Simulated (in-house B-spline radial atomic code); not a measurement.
# Fm¹⁰⁺: density, ELF and screening along the radius

How do the shells of Fm¹⁰⁺ show in real space, and how much do the settings move them?

Program: in-house B-spline radial atomic code version 1. Level of theory: several methods, spin-polarised, as named in each step; spherical all-electron atom at the radial basis limit. These are calculated values, not measurements, unless marked.

### Step 1. The system

- element: fermium (Z = 100)
- charge: +10
- electrons: 90
- configuration: [Rn] 5f4
- nucleus: point (non-relativistic runs) or finite (X2C runs)

The outer shells:

[Rn] 5f4
```
[Rn] core
5f [↑ ][↑ ][↑ ][↑ ][  ][  ][  ]
```

Where spins are not typed, each open shell is filled with up spins first.

### Step 2. PBE, X2C, [Rn] 5f4

Settings of the run:

```ini
Z = 100
electrons = 90.0
configuration = [Rn] 5f4
hamiltonian = x2c
method = pbe,pbe
spin_polarised = True
nucleus = fermi
rms_radius = 5.885171946257791
mass_number = 257
atomic_mass = 257.095105419
speed_of_light = 137.035999084
```

Started as:

```
> python run_scf.py task.json out
```

One command runs all members of the session, one after another, from task.json.

The program writes no log. Results of the run, from its result record (rounded, main fields):

```text
{
  "status": "converged",
  "scf [iteration, energy, orbital gradient]": [
    [1, -34682.2626409, 2.03],
    [2, -34707.4300748, 0.769],
    [3, -34716.0556559, 0.207],
    [4, -34716.5766064, 0.0697],
    [5, -34716.6189976, 0.0232],
    [6, -34716.6259924, 0.00494],
    [7, -34716.6264817, 0.000621],
    [8, -34716.6264842, 2.07e-05],
    [9, -34716.6264842, 1.18e-06],
    [10, -34716.6264842, 4.27e-08]
  ],
  "energy [hartree]": {"total": -34716.6264842, "kinetic": 44770.7443651, "nuclear": -91153.6522256, "coulomb": 12229.9749046, "xc": -563.693528268},
  "orbitals [hartree, bohr; first row names the columns]": [
    ["name", "occ", "eps", "<r>", "<r^2>", "<1/r>", "r_max"],
    ["1s up", 1.0, -5219.2659, 0.011006, 0.0001784, 171.01, 0.0057967],
    ["1s down", 1.0, -5219.266, 0.011006, 0.0001784, 171.01, 0.0057967],
    ["2s up", 1.0, -1013.4978, 0.049194, 0.0029465, 41.539, 0.042003],
    ["2s down", 1.0, -1013.4967, 0.049194, 0.0029465, 41.539, 0.042003],
    ["2p up", 3.0, -825.07534, 0.047118, 0.002745, 27.811, 0.036051],
    ["2p down", 3.0, -825.07428, 0.047118, 0.0027449, 27.811, 0.036051],
    ["3s up", 1.0, -267.81952, 0.12936, 0.019329, 14.392, 0.12053],
    ["3s down", 1.0, -267.78886, 0.12935, 0.019328, 14.393, 0.12052],
    ["3p up", 3.0, -216.27393, 0.1349, 0.02125, 10.828, 0.12452],
    ["3p down", 3.0, -216.24155, 0.13489, 0.021248, 10.828, 0.12452],
    ["3d up", 5.0, -173.3919, 0.12454, 0.018129, 9.6155, 0.10273],
    ["3d down", 5.0, -173.36601, 0.12453, 0.018126, 9.6163, 0.10272],
    ["4s up", 1.0, -76.486304, 0.27909, 0.088125, 6.0204, 0.26751],
    ["4s down", 1.0, -76.467686, 0.27912, 0.088135, 6.0191, 0.26754],
    ["4p up", 3.0, -59.57832, 0.30267, 0.10421, 4.798, 0.28826],
    ["4p down", 3.0, -59.562717, 0.30267, 0.10419, 4.7975, 0.28829],
    ["4d up", 5.0, -43.446982, 0.31468, 0.11392, 4.2302, 0.29225],
    ["4d down", 5.0, -43.429351, 0.31463, 0.11387, 4.2302, 0.29228],
    ["5s up", 1.0, -22.783267, 0.56454, 0.35622, 2.6942, 0.54349],
    ["5s down", 1.0, -22.691095, 0.56356, 0.35504, 2.7015, 0.54282],
    ["5p up", 3.0, -17.257665, 0.6327, 0.44875, 2.2036, 0.60372],
    ["5p down", 3.0, -17.143739, 0.63161, 0.44736, 2.2094, 0.60276],
    ["4f up", 7.0, -27.730107, 0.30441, 0.10756, 3.8725, 0.24951],
    ["4f down", 7.0, -27.701319, 0.30434, 0.10748, 3.8727, 0.24961],
    ["5d up", 5.0, -11.652102, 0.72065, 0.5868, 1.8558, 0.67142],
    ["5d down", 5.0, -11.524055, 0.72003, 0.58617, 1.8592, 0.67007],
    ["6s up", 1.0, -8.0055957, 1.1238, 1.4007, 1.2472, 1.079],
    ["6s down", 1.0, -7.9120291, 1.1298, 1.4154, 1.2372, 1.0823],
    ["6p up", 3.0, -6.3099523, 1.2947, 1.8604, 1.0286, 1.2373],
    ["6p down", 3.0, -6.2432003, 1.3032, 1.8838, 1.0191, 1.243],
    ["5f up", 4.0, -6.4458913, 0.88083, 0.89234, 1.462, 0.77189]
  ],
  "sum_r [bohr^k]": {"-1": 970.9044, "1": 38.1938, "2": 30.69848},
  "radius_at_0.001 [bohr]": 2.636,
  "radius_enclosing_fraction [bohr]": {"0.5": 0.2898, "0.9": 1.005, "0.99": 1.755},
  "slater [hartree]": {
    "F0(6p up,6p up)": 0.69279,
    "F2(6p up,6p up)": 0.38227,
    "F0(6p up,6p down)": 0.69058,
    "F2(6p up,6p down)": 0.38143,
    "F0(6p up,5f up)": 0.79147,
    "F2(6p up,5f up)": 0.34573,
    "G2(6p up,5f up)": 0.17774,
    "G4(6p up,5f up)": 0.14282,
    "F0(6p down,6p down)": 0.68841,
    "F2(6p down,6p down)": 0.38064,
    "F0(6p down,5f up)": 0.78753,
    "F2(6p down,5f up)": 0.34285,
    "F0(5f up,5f up)": 1.0215,
    "F2(5f up,5f up)": 0.52769,
    "F4(5f up,5f up)": 0.35357,
    "F6(5f up,5f up)": 0.26325
  }
}
```

Run time: 0.34 s. Hardware: 1 thread, shared host.

radius_at_0.001 is where the density falls to 0.001 electrons per bohr³.

Fields along the radius, from the same record (one point in 2):

| r (bohr) | 4πr²n (1/bohr) | ELF | screened charge r·V (e) | reduced gradient s | 4πr²(n↑−n↓) |
| --- | --- | --- | --- | --- | --- |
| 0.00259 | 125.4 | 0.9982 | 97.67 | 0.7683 | -0.0001668 |
| 0.00397 | 153.2 | 0.9933 | 96.57 | 0.7419 | -0.0002001 |
| 0.00609 | 163.4 | 0.9629 | 95.01 | 0.7687 | -0.0002300 |
| 0.00933 | 148.0 | 0.7496 | 92.86 | 0.8056 | -0.0003254 |
| 0.0143 | 128.7 | 0.3400 | 89.87 | 0.6369 | -0.0007000 |
| 0.0219 | 152.9 | 0.4549 | 85.73 | 0.3065 | -0.001581 |
| 0.0336 | 200.4 | 0.7439 | 80.14 | 0.3509 | -0.002262 |
| 0.0515 | 175.1 | 0.5111 | 73.06 | 0.4825 | 0.007752 |
| 0.0789 | 170.0 | 0.4382 | 64.29 | 0.2083 | 0.1271 |
| 0.121 | 187.3 | 0.6843 | 53.96 | 0.3656 | 0.7358 |
| 0.185 | 124.9 | 0.3216 | 43.04 | 0.2527 | 1.702 |
| 0.284 | 140.8 | 0.7133 | 31.89 | 0.3149 | 0.7776 |
| 0.436 | 60.21 | 0.3100 | 23.00 | 0.4540 | 0.5542 |
| 0.668 | 44.66 | 0.6282 | 16.12 | 0.3974 | 5.150 |
| 1.02 | 20.09 | 0.4310 | 11.94 | 0.5235 | 4.112 |
| 1.57 | 6.237 | 0.6574 | 10.23 | 1.156 | 0.5536 |
| 2.40 | 0.2604 | 0.08765 | 10.00 | 5.616 | 0.003814 |
| 3.68 | 0.0003968 | 0.00004 | 10.00 | 72.52 | -0.00002 |

### Step 3. Hartree-Fock, X2C, [Rn] 5f4

Settings: those of step 2 with these lines changed.

```diff
@@ -4,3 +4,3 @@
 hamiltonian = x2c
-method = pbe,pbe
+method = hf
 spin_polarised = True
```

Main fields:

```text
{
  "status": "converged",
  "scf [iteration, energy, orbital gradient]": [
    [1, -34672.1317444, 2.05],
    [2, -34701.2130969, 0.588],
    [3, -34705.9186949, 0.184],
    [4, -34706.3331929, 0.0782],
    [5, -34706.3835468, 0.0224],
    [6, -34706.3883655, 0.00599],
    [7, -34706.3887713, 0.000693],
    [8, -34706.3887745, 7.34e-05],
    [9, -34706.3887746, 5.65e-06],
    [10, -34706.3887746, 5.09e-07]
  ],
  "energy [hartree]": {"total": -34706.3887746, "kinetic": 44737.0511752, "nuclear": -91118.9057819, "coulomb": 12227.9197929, "exact_exchange": -552.453960786},
  "orbitals [hartree, bohr; first row names the columns]": [
    ["name", "occ", "eps", "<r>"],
    ["1s up", 1.0, -5256.769, 0.011001],
    ["1s down", 1.0, -5256.7692, 0.011001],
    ["2s up", 1.0, -1028.0281, 0.049163],
    ["2s down", 1.0, -1028.0262, 0.049163],
    ["2p up", 3.0, -836.96199, 0.047123],
    ["2p down", 3.0, -836.95984, 0.047122],
    ["3s up", 1.0, -275.0837, 0.12921],
    ["3s down", 1.0, -275.02645, 0.1292],
    ["3p up", 3.0, -222.31551, 0.1348],
    ["3p down", 3.0, -222.24801, 0.13478],
    ["3d up", 5.0, -178.22824, 0.12463],
    ["3d down", 5.0, -178.15344, 0.1246],
    ["4s up", 1.0, -80.326877, 0.27883],
    ["4s down", 1.0, -80.293785, 0.27886],
    ["4p up", 3.0, -62.822984, 0.30174],
    ["4p down", 3.0, -62.793727, 0.30171],
    ["4d up", 5.0, -45.921618, 0.31363],
    ["4d down", 5.0, -45.885976, 0.31349],
    ["5s up", 1.0, -24.405422, 0.56758],
    ["5s down", 1.0, -24.211996, 0.56569],
    ["5p up", 3.0, -18.616157, 0.63397],
    ["5p down", 3.0, -18.359319, 0.63173],
    ["4f up", 7.0, -29.374787, 0.30387],
    ["4f down", 7.0, -29.286806, 0.30398],
    ["5d up", 5.0, -12.509713, 0.72264],
    ["5d down", 5.0, -12.144974, 0.72086],
    ["6s up", 1.0, -8.5504037, 1.1337],
    ["6s down", 1.0, -8.4090884, 1.1428],
    ["6p up", 3.0, -6.622527, 1.296],
    ["6p down", 3.0, -6.5244717, 1.3088],
    ["5f up", 4.0, -6.8745422, 0.87741]
  ],
  "sum_r [bohr^k]": {"-1": 970.4271, "1": 38.22322, "2": 30.7827}
}
```

Run time: 0.54 s. Hardware: 1 thread, shared host.

Fields along the radius, from the same record (one point in 4):

| r (bohr) | 4πr²n (1/bohr) | ELF | screened charge r·V (e) | reduced gradient s | 4πr²(n↑−n↓) |
| --- | --- | --- | --- | --- | --- |
| 0.00260 | 125.6 | 0.9982 | 97.66 | 0.7667 | -0.0001600 |
| 0.00610 | 163.4 | 0.9630 | 95.01 | 0.7685 | -0.0002252 |
| 0.0143 | 128.7 | 0.3394 | 89.87 | 0.6375 | -0.0007623 |
| 0.0337 | 200.7 | 0.7450 | 80.09 | 0.3519 | -0.004245 |
| 0.0791 | 170.3 | 0.4403 | 64.24 | 0.2067 | 0.1195 |
| 0.186 | 124.8 | 0.3220 | 42.90 | 0.2457 | 1.725 |
| 0.437 | 59.65 | 0.3043 | 22.97 | 0.4543 | 0.5245 |
| 1.03 | 19.67 | 0.4317 | 11.88 | 0.5260 | 4.061 |
| 2.41 | 0.2537 | 0.08959 | 10.00 | 5.713 | -0.001011 |

### Step 4. RPBE, X2C, [Rn] 5f4

Settings: those of step 3 with these lines changed.

```diff
@@ -4,3 +4,3 @@
 hamiltonian = x2c
-method = hf
+method = rpbe,pbe
 spin_polarised = True
```

Main fields:

```text
{
  "status": "converged",
  "scf [iteration, energy, orbital gradient]": [
    [1, -34683.6223062, 2.03],
    [2, -34708.8379359, 0.767],
    [3, -34717.4306136, 0.209],
    [4, -34717.9498487, 0.0717],
    [5, -34717.9922315, 0.0233],
    [6, -34717.9991816, 0.00491],
    [7, -34717.9996718, 0.000639],
    [8, -34717.9996745, 2.47e-05],
    [9, -34717.9996745, 1.28e-06],
    [10, -34717.9996745, 7.75e-08]
  ],
  "energy [hartree]": {"total": -34717.9996745, "kinetic": 44776.2536908, "nuclear": -91159.2439237, "coulomb": 12230.0764803, "xc": -565.085921915},
  "orbitals [hartree, bohr; first row names the columns]": [
    ["name", "occ", "eps", "<r>"],
    ["1s up", 1.0, -5219.4761, 0.011005],
    ["1s down", 1.0, -5219.4762, 0.011005],
    ["2s up", 1.0, -1013.5614, 0.049191],
    ["2s down", 1.0, -1013.5604, 0.049191],
    ["2p up", 3.0, -825.04683, 0.047119],
    ["2p down", 3.0, -825.04583, 0.047119],
    ["3s up", 1.0, -267.837, 0.12935],
    ["3s down", 1.0, -267.80631, 0.12934],
    ["3p up", 3.0, -216.26632, 0.1349],
    ["3p down", 3.0, -216.23383, 0.13489],
    ["3d up", 5.0, -173.38709, 0.12454],
    ["3d down", 5.0, -173.36119, 0.12453],
    ["4s up", 1.0, -76.492701, 0.27907],
    ["4s down", 1.0, -76.474401, 0.2791],
    ["4p up", 3.0, -59.577002, 0.30266],
    ["4p down", 3.0, -59.561893, 0.30266],
    ["4d up", 5.0, -43.444889, 0.31466],
    ["4d down", 5.0, -43.427742, 0.31462],
    ["5s up", 1.0, -22.781508, 0.5646],
    ["5s down", 1.0, -22.689631, 0.56359],
    ["5p up", 3.0, -17.256224, 0.63276],
    ["5p down", 3.0, -17.142064, 0.63163],
    ["4f up", 7.0, -27.727175, 0.3044],
    ["4f down", 7.0, -27.698593, 0.30433],
    ["5d up", 5.0, -11.651581, 0.72071],
    ["5d down", 5.0, -11.522507, 0.72002],
    ["6s up", 1.0, -8.0047314, 1.1235],
    ["6s down", 1.0, -7.9100148, 1.1299],
    ["6p up", 3.0, -6.3078429, 1.2942],
    ["6p down", 3.0, -6.2414726, 1.303],
    ["5f up", 4.0, -6.4453483, 0.88078]
  ],
  "sum_r [bohr^k]": {"-1": 970.984, "1": 38.19128, "2": 30.69135}
}
```

Wall time 0.35 s (1 thread, shared host).

The record's radial tables, every 4th point:

| r (bohr) | 4πr²n (1/bohr) | ELF | screened charge r·V (e) | reduced gradient s | 4πr²(n↑−n↓) |
| --- | --- | --- | --- | --- | --- |
| 0.00259 | 125.4 | 0.9982 | 97.67 | 0.7684 | -0.0001286 |
| 0.00609 | 163.4 | 0.9629 | 95.01 | 0.7688 | -0.0001865 |
| 0.0143 | 128.7 | 0.3399 | 89.87 | 0.6369 | -0.0006206 |
| 0.0336 | 200.4 | 0.7439 | 80.14 | 0.3509 | -0.002184 |
| 0.0789 | 170.0 | 0.4382 | 64.29 | 0.2083 | 0.1268 |
| 0.185 | 124.9 | 0.3216 | 43.04 | 0.2527 | 1.702 |
| 0.436 | 60.19 | 0.3098 | 23.00 | 0.4541 | 0.5535 |
| 1.02 | 20.10 | 0.4310 | 11.93 | 0.5230 | 4.119 |
| 2.40 | 0.2621 | 0.08847 | 10.00 | 5.564 | 0.003738 |

### Step 5. PBEsol, X2C, [Rn] 5f4

Settings: those of step 4 with these lines changed.

```diff
@@ -4,3 +4,3 @@
 hamiltonian = x2c
-method = rpbe,pbe
+method = pbesol
 spin_polarised = True
```

Main fields:

```text
{
  "status": "converged",
  "scf [iteration, energy, orbital gradient]": [
    [1, -34673.0169457, 2.04],
    [2, -34698.1809112, 0.772],
    [3, -34706.8307228, 0.207],
    [4, -34707.3543166, 0.0689],
    [5, -34707.3974908, 0.0232],
    [6, -34707.4045074, 0.00501],
    [7, -34707.4049943, 0.000657],
    [8, -34707.4049971, 1.74e-05],
    [9, -34707.4049971, 1.12e-06],
    [10, -34707.4049971, 3.98e-08]
  ],
  "energy [hartree]": {"total": -34707.4049971, "kinetic": 44748.4049513, "nuclear": -91130.5010944, "coulomb": 12229.0673284, "xc": -554.376182401},
  "orbitals [hartree, bohr; first row names the columns]": [
    ["name", "occ", "eps", "<r>"],
    ["1s up", 1.0, -5217.2333, 0.011011],
    ["1s down", 1.0, -5217.2334, 0.011011],
    ["2s up", 1.0, -1013.1274, 0.04921],
    ["2s down", 1.0, -1013.1259, 0.04921],
    ["2p up", 3.0, -824.96756, 0.047124],
    ["2p down", 3.0, -824.96618, 0.047123],
    ["3s up", 1.0, -267.71784, 0.1294],
    ["3s down", 1.0, -267.68743, 0.12939],
    ["3p up", 3.0, -216.24456, 0.13492],
    ["3p down", 3.0, -216.21262, 0.13491],
    ["3d up", 5.0, -173.38537, 0.12455],
    ["3d down", 5.0, -173.3595, 0.12454],
    ["4s up", 1.0, -76.443348, 0.27918],
    ["4s down", 1.0, -76.423612, 0.2792],
    ["4p up", 3.0, -59.557916, 0.30277],
    ["4p down", 3.0, -59.540497, 0.30276],
    ["4d up", 5.0, -43.44087, 0.31476],
    ["4d down", 5.0, -43.421344, 0.3147],
    ["5s up", 1.0, -22.780289, 0.56443],
    ["5s down", 1.0, -22.688516, 0.56352],
    ["5p up", 3.0, -17.252932, 0.63264],
    ["5p down", 3.0, -17.141116, 0.63164],
    ["4f up", 7.0, -27.732843, 0.30444],
    ["4f down", 7.0, -27.703118, 0.30436],
    ["5d up", 5.0, -11.648869, 0.72072],
    ["5d down", 5.0, -11.524093, 0.72014],
    ["6s up", 1.0, -8.0094018, 1.1237],
    ["6s down", 1.0, -7.9171617, 1.1296],
    ["6p up", 3.0, -6.3132886, 1.294],
    ["6p down", 3.0, -6.2469884, 1.3024],
    ["5f up", 4.0, -6.4461407, 0.88103]
  ],
  "sum_r [bohr^k]": {"-1": 970.6125, "1": 38.19269, "2": 30.68891}
}
```

Wall time 0.35 s (1 thread, shared host).

Fields along the radius, from the same record (one point in 4):

| r (bohr) | 4πr²n (1/bohr) | ELF | screened charge r·V (e) | reduced gradient s | 4πr²(n↑−n↓) |
| --- | --- | --- | --- | --- | --- |
| 0.00259 | 125.3 | 0.9982 | 97.67 | 0.7682 | -0.0001625 |
| 0.00609 | 163.3 | 0.9630 | 95.02 | 0.7685 | -0.0002159 |
| 0.0143 | 128.8 | 0.3403 | 89.87 | 0.6370 | -0.0006241 |
| 0.0336 | 200.4 | 0.7438 | 80.14 | 0.3508 | -0.002109 |
| 0.0789 | 170.0 | 0.4381 | 64.30 | 0.2086 | 0.1276 |
| 0.185 | 125.0 | 0.3219 | 43.04 | 0.2529 | 1.701 |
| 0.435 | 60.48 | 0.3109 | 23.05 | 0.4564 | 0.5447 |
| 1.02 | 20.11 | 0.4315 | 11.94 | 0.5235 | 4.110 |
| 2.40 | 0.2565 | 0.08584 | 10.00 | 5.668 | 0.003839 |

### Step 6. LDA (VWN5), non-rel., [Xe] 4f14 5d9 5f5 6s2 6p6

Settings of the run:

```ini
Z = 100
electrons = 90.0
configuration = [Xe] 4f14 5d9 5f5 6s2 6p6
hamiltonian = nr
method = lda,vwn
spin_polarised = True
```

Main fields:

```text
{
  "status": "converged",
  "scf [iteration, energy, orbital gradient]": [
    [1, -31183.2861544, 1.78],
    [2, -31218.9341278, 1.07],
    [3, -31240.0228248, 0.254],
    [4, -31241.0523443, 0.0765],
    [5, -31241.1041521, 0.0285],
    [6, -31241.1177956, 0.00836],
    [7, -31241.1183774, 0.00025],
    [8, -31241.1183779, 1.03e-05],
    [9, -31241.1183779, 7.55e-07]
  ],
  "energy [hartree]": {"total": -31241.1183779, "kinetic": 31233.5627569, "nuclear": -73519.0309137, "coulomb": 11524.6192401, "xc": -480.269461217},
  "orbitals [hartree, bohr; first row names the columns]": [
    ["name", "occ", "eps", "<r>"],
    ["1s up", 1.0, -4394.6054, 0.015119],
    ["1s down", 1.0, -4394.6047, 0.015119],
    ["2s up", 1.0, -781.24136, 0.063075],
    ["2s down", 1.0, -781.22354, 0.063074],
    ["2p up", 3.0, -758.38791, 0.053125],
    ["2p down", 3.0, -758.37454, 0.053124],
    ["3s up", 1.0, -207.64235, 0.15601],
    ["3s down", 1.0, -207.58657, 0.15601],
    ["3p up", 3.0, -196.22239, 0.14761],
    ["3p down", 3.0, -196.17005, 0.1476],
    ["3d up", 5.0, -174.81667, 0.12744],
    ["3d down", 5.0, -174.77248, 0.12743],
    ["4s up", 1.0, -59.785659, 0.32795],
    ["4s down", 1.0, -59.747591, 0.32784],
    ["4p up", 3.0, -54.353209, 0.32586],
    ["4p down", 3.0, -54.313772, 0.32574],
    ["4d up", 5.0, -44.164565, 0.3189],
    ["4d down", 5.0, -44.121214, 0.31875],
    ["5s up", 1.0, -18.401015, 0.6515],
    ["5s down", 1.0, -18.211122, 0.65091],
    ["5p up", 3.0, -16.141508, 0.67082],
    ["5p down", 3.0, -15.94984, 0.67038],
    ["4f up", 7.0, -29.925205, 0.29976],
    ["4f down", 7.0, -29.871251, 0.29959],
    ["5d up", 5.0, -12.085807, 0.71786],
    ["5d down", 4.0, -11.893325, 0.71815],
    ["5f up", 5.0, -7.0616894, 0.83883],
    ["6s up", 1.0, -6.9103768, 1.2748],
    ["6s down", 1.0, -6.8248379, 1.2852],
    ["6p up", 3.0, -6.0840279, 1.3506],
    ["6p down", 3.0, -6.0111918, 1.3625]
  ],
  "sum_r [bohr^k]": {"-1": 735.1903, "1": 39.62269, "2": 33.1029}
}
```

It took 0.22 s on 1 thread, shared host.

Fields along the radius, from the same record (one point in 4):

| r (bohr) | 4πr²n (1/bohr) | ELF | screened charge r·V (e) | reduced gradient s | 4πr²(n↑−n↓) |
| --- | --- | --- | --- | --- | --- |
| 0.00262 | 36.96 | 0.9983 | 98.09 | 0.4273 | -0.00004 |
| 0.00618 | 101.7 | 0.9883 | 95.66 | 0.5291 | -0.0001086 |
| 0.0146 | 126.6 | 0.6318 | 90.63 | 0.6743 | 0.0008125 |
| 0.0344 | 167.7 | 0.6131 | 80.98 | 0.2685 | 0.05137 |
| 0.0811 | 165.1 | 0.3978 | 64.76 | 0.2808 | 0.5413 |
| 0.191 | 128.9 | 0.3410 | 42.98 | 0.2929 | 2.696 |
| 0.451 | 55.37 | 0.2635 | 22.96 | 0.4785 | 1.831 |
| 1.06 | 17.71 | 0.3427 | 11.97 | 0.5424 | 4.790 |
| 2.51 | 0.2437 | 0.1286 | 10.00 | 5.833 | -0.006363 |

### Step 7. The runs side by side

| run | total energy (hartree) | highest level (eV) | radius holding 50 / 90 / 99 % (bohr) | radius at n = 0.001 (bohr) | ELF minima on the full grid (bohr) |
| --- | --- | --- | --- | --- | --- |
| PBE, X2C, [Rn] 5f4 | -34716.6265 | -169.89 | 0.290 / 1.00 / 1.75 | 2.64 | 0.018, 0.064, 0.18, 0.44, 1.0 |
| Hartree-Fock, X2C, [Rn] 5f4 | -34706.3888 | -177.54 | 0.290 / 1.01 / 1.76 | 2.64 | 0.018, 0.064, 0.19, 0.44, 1.0 |
| RPBE, X2C, [Rn] 5f4 | -34717.9997 | -169.84 | 0.290 / 1.00 / 1.75 | 2.64 | 0.018, 0.064, 0.18, 0.44, 1.0 |
| PBEsol, X2C, [Rn] 5f4 | -34707.4050 | -169.99 | 0.290 / 1.00 / 1.75 | 2.63 | 0.018, 0.064, 0.18, 0.43, 1.0 |
| LDA (VWN5), non-rel., [Xe] 4f14 5d9 5f5 6s2 6p6 | -31241.1184 | -163.57 | 0.298 / 1.03 / 1.84 | 2.72 | 0.022, 0.081, 0.19, 0.45, 1.1 |

What this shows: In the first run ELF has 5 minima on the grid, which mark the borders between shells. On the record's full grid the screened charge (r times the electrostatic potential) falls from 99.8 near the nucleus to 10.00 at 4.6 bohr; far out it tends to the net charge, 10. The radius that holds 99 % of the electrons runs from 1.75 bohr (PBEsol, X2C, [Rn] 5f4) to 1.84 bohr (LDA (VWN5), non-rel., [Xe] 4f14 5d9 5f5 6s2 6p6). The grid is coarse (about 24 % a step), so the places of minima are rough. For X2C runs ELF uses the non-relativistic kinetic energy density, and the fields carry no picture-change correction.
